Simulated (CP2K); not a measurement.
# SbHCl (SMILES [Cl][SbH]) at GFN2-xTB

What is the energy change on altering one bond length of SbHCl at GFN2-xTB? 

The calculation is run with CP2K 2026.2.

3 further runs of the same task are left out: 1 that didn't finish, 2 set aside as unsound or not needed.

### 1 Starting point

SbHCl: 3 atoms, total charge 0, spin state doublet. SMILES: `[Cl][SbH]`. The coordinates come from a PBE0-D4/def2-TZVP relaxation.

Bond lengths: Cl1–Sb2 2.346 Å, Sb2–H3 1.717 Å. Angles: Cl1–Sb2–H3 93.4°.

### 2 Energy and gradient at GFN2-xTB

Input file molecule.xyz:

```xyz
3

Cl     1.433600     0.355900     0.815000
Sb    -0.627500     0.630800    -0.272300
H     -0.817000    -1.051500    -0.556000
```

Input file calc.inp:

```
&global
    project calc
    run_type ENERGY_FORCE
    print_level MEDIUM
&end global

&force_eval
    method Quickstep
    &dft
        multiplicity 2
        unrestricted_kohn_sham T
        ! Quickstep
        &qs
            method XTB
            eps_default 1.0E-10
            &xtb
                gfn_type TBLITE
                &tblite
                    method GFN2
                &end tblite
                check_atomic_charges F
            &end xtb
        &end qs
        &poisson
            periodic NONE
            poisson_solver ANALYTIC
        &end poisson
        &scf
            scf_guess ATOMIC
            eps_scf 1.0E-06
            max_scf 150
            added_mos 2
            &diagonalization
                algorithm STANDARD
            &end diagonalization
            &mixing
                method DIRECT_P_MIXING
                alpha 0.4
            &end mixing
            &smear ON
                method FERMI_DIRAC
                electronic_temperature [K] 300
            &end smear
        &end scf
        &print
            &moments
                periodic F
                reference COM
                max_moment 1
            &end moments
            &mo ON
                energies T
                occupation_numbers T
                ndigits 6
                &each
                    qs_scf 0
                &end each
                add_last NUMERIC
            &end mo
            &hirshfeld OFF
            &end hirshfeld
        &end print
    &end dft
    &subsys
        &cell
            abc 18.3 17.7 17.4
            periodic NONE
        &end cell
        &topology
            coord_file_name molecule.xyz
            coord_file_format XYZ
            &center_coordinates
            &end center_coordinates
        &end topology
    &end subsys
    &print
        &forces ON
        &end forces
    &end print
&end force_eval
```

Command:

```bash
OMP_NUM_THREADS=1 cp2k.psmp -i calc.inp -o calc.out
```

Output:

```text
CP2K| version string:                                       CP2K version 2026.2
[...]
 GLOBAL| Method name                                                        CP2K
[...]
 GLOBAL| Run type                                                   ENERGY_FORCE
[...]
                             - Atoms:                                          3
[...]
                             - Spherical basis functions:                     19
[...]
 Number of electrons:                                                          7
[...]
  *** SCF run converged in    19 steps ***
[...]
  Fermi energy:                                                -0.32440371964326
[...]
 TB_DIPOLE| Moment [Debye]         -2.24026235       0.83707156      -1.12389658
 TB_DIPOLE| Derivative [a.u.]       0.00000000       0.00000000       0.00000000
[...]
 ENERGY| Total FORCE_EVAL ( QS ) energy [hartree]             -7.302073394254266
 FORCES| Atomic forces [hartree/bohr]
 FORCES|   Atom     x               y               z               |f|
 FORCES|      1  3.09379074E-03 -1.64911449E-03  1.49903613E-03   3.81290297E-03
 FORCES|      2 -4.12045447E-03  5.98342328E-03 -1.58900483E-03   7.43669520E-03
 FORCES|      3  1.02666373E-03 -4.33430879E-03  8.99687030E-05   4.45515045E-03
 FORCES| Sum     1.04083409E-17 -9.54097912E-18 -3.14418630E-18
 FORCES| Total atomic force                                       1.44654675E-17
[...]
```

It took 1.4 s on 1 thread of Intel Xeon Platinum 8259CL at 2.50GHz (Skylake/Cascade Lake), shared host; peak memory 0.18 GiB.

### 3 The distorted shape at the same level

Input file molecule.xyz:

```xyz
3

Cl     1.471505     0.692404     0.871747
Sb    -0.589595     0.967304    -0.215553
H     -0.817000    -1.051500    -0.556000
```

Input file gas.inp:

```
&GLOBAL
  PROJECT gas
  RUN_TYPE ENERGY_FORCE
  PRINT_LEVEL MEDIUM
&END GLOBAL

&FORCE_EVAL
  METHOD Quickstep
  &DFT
    CHARGE 0
    MULTIPLICITY 2
    SPIN_POLARIZED T
    ! Quickstep
    &QS
      METHOD XTB
      EPS_DEFAULT 1.0E-10
      &XTB
        GFN_TYPE TBLITE
        &TBLITE
          METHOD GFN2
        &END TBLITE
        CHECK_ATOMIC_CHARGES F
      &END XTB
    &END QS
    &POISSON
      PERIODIC NONE
      POISSON_SOLVER ANALYTIC
    &END POISSON
    ! self-consistent field
    &SCF
      SCF_GUESS ATOMIC
      EPS_SCF 1.0E-06
      MAX_SCF 150
      ADDED_MOS 2
      &DIAGONALIZATION
        ALGORITHM STANDARD
      &END DIAGONALIZATION
      &MIXING
        METHOD DIRECT_P_MIXING
        ALPHA 0.4
      &END MIXING
      &SMEAR ON
        METHOD FERMI_DIRAC
        ELECTRONIC_TEMPERATURE [K] 300
      &END SMEAR
    &END SCF
    &PRINT
      &MOMENTS
        PERIODIC F
        REFERENCE COM
        MAX_MOMENT 1
      &END MOMENTS
      &MO ON
        ENERGIES T
        OCCUPATION_NUMBERS T
        NDIGITS 6
        &EACH
          QS_SCF 0
        &END EACH
        ADD_LAST NUMERIC
      &END MO
      &HIRSHFELD OFF
      &END HIRSHFELD
    &END PRINT
  &END DFT
  &SUBSYS
    &CELL
      ABC [angstrom] 18.3 18 17.4
      PERIODIC NONE
    &END CELL
    &TOPOLOGY
      COORD_FILE_NAME molecule.xyz
      COORD_FILE_FORMAT XYZ
      &CENTER_COORDINATES
      &END CENTER_COORDINATES
    &END TOPOLOGY
  &END SUBSYS
  &PRINT
    &FORCES ON
    &END FORCES
  &END PRINT
&END FORCE_EVAL
```

Command:

```bash
OMP_NUM_THREADS=1 cp2k.psmp gas.inp > gas.out
```

Output:

```text
CP2K| version string:                                       CP2K version 2026.2
[...]
 GLOBAL| Method name                                                        CP2K
[...]
 GLOBAL| Run type                                                   ENERGY_FORCE
[...]
                             - Atoms:                                          3
[...]
                             - Spherical basis functions:                     19
[...]
 Number of electrons:                                                          7
[...]
  *** SCF run converged in    21 steps ***
[...]
  Fermi energy:                                                -0.33113802682912
[...]
 TB_DIPOLE| Moment [Debye]         -1.93030615       1.69592491      -0.86352507
 TB_DIPOLE| Derivative [a.u.]       0.00000000       0.00000000       0.00000000
[...]
 ENERGY| Total FORCE_EVAL ( QS ) energy [hartree]             -7.292722119843405
 FORCES| Atomic forces [hartree/bohr]
 FORCES|   Atom     x               y               z               |f|
 FORCES|      1  2.77541196E-03 -5.09083964E-05  1.49847588E-03   3.15450997E-03
 FORCES|      2 -5.29005330E-03 -2.51666653E-02 -5.57448747E-03   2.63138863E-02
 FORCES|      3  2.51464134E-03  2.52175737E-02  4.07601159E-03   2.56683329E-02
 FORCES| Sum     7.37257477E-18  1.04083409E-17 -6.07153217E-18
 FORCES| Total atomic force                                       1.41262848E-17
[...]
```

Wall time 1.6 s (1 thread of Intel Xeon Platinum 8259CL at 2.50GHz (Skylake/Cascade Lake), shared host); peak memory 0.19 GiB.

### 4 Summary of results

At GFN2-xTB:

| quantity | value |
| --- | --- |
| first shape: total energy | -7.30207 Eh |
| first shape: dipole moment (from atomic charges alone) | 2.64 D |
| first shape: HOMO energy (highest over α and β) | -9.15 eV |
| first shape: LUMO energy (lowest over α and β) | -8.50 eV |
| first shape: largest force on an atom | 0.382 eV/Å |
| distorted shape: total energy | -7.29272 Eh |
| distorted shape: dipole moment (from atomic charges alone) | 2.71 D |
| distorted shape: HOMO energy (highest over α and β) | -9.35 eV |
| distorted shape: LUMO energy (lowest over α and β) | -8.67 eV |
| distorted shape: largest force on an atom | 1.353 eV/Å |
| energy change with the Sb2–H3 bond stretched from 1.717 to 2.060 Å | 0.254 eV |

**Reading.** With the Sb2–H3 bond stretched from 1.717 to 2.060 Å the energy rises by 0.25 eV (24.6 kJ/mol). The first shape isn't relaxed at this level, so the change isn't measured from a minimum. The largest force (first shape) is 0.38 eV/Å: the shape isn't a stationary point for this species at this level. The dipole (first shape) comes from point charges on the atoms alone, without atomic dipoles, so it is partial. The dipole (distorted shape) comes from point charges on the atoms alone, without atomic dipoles, so it is partial.
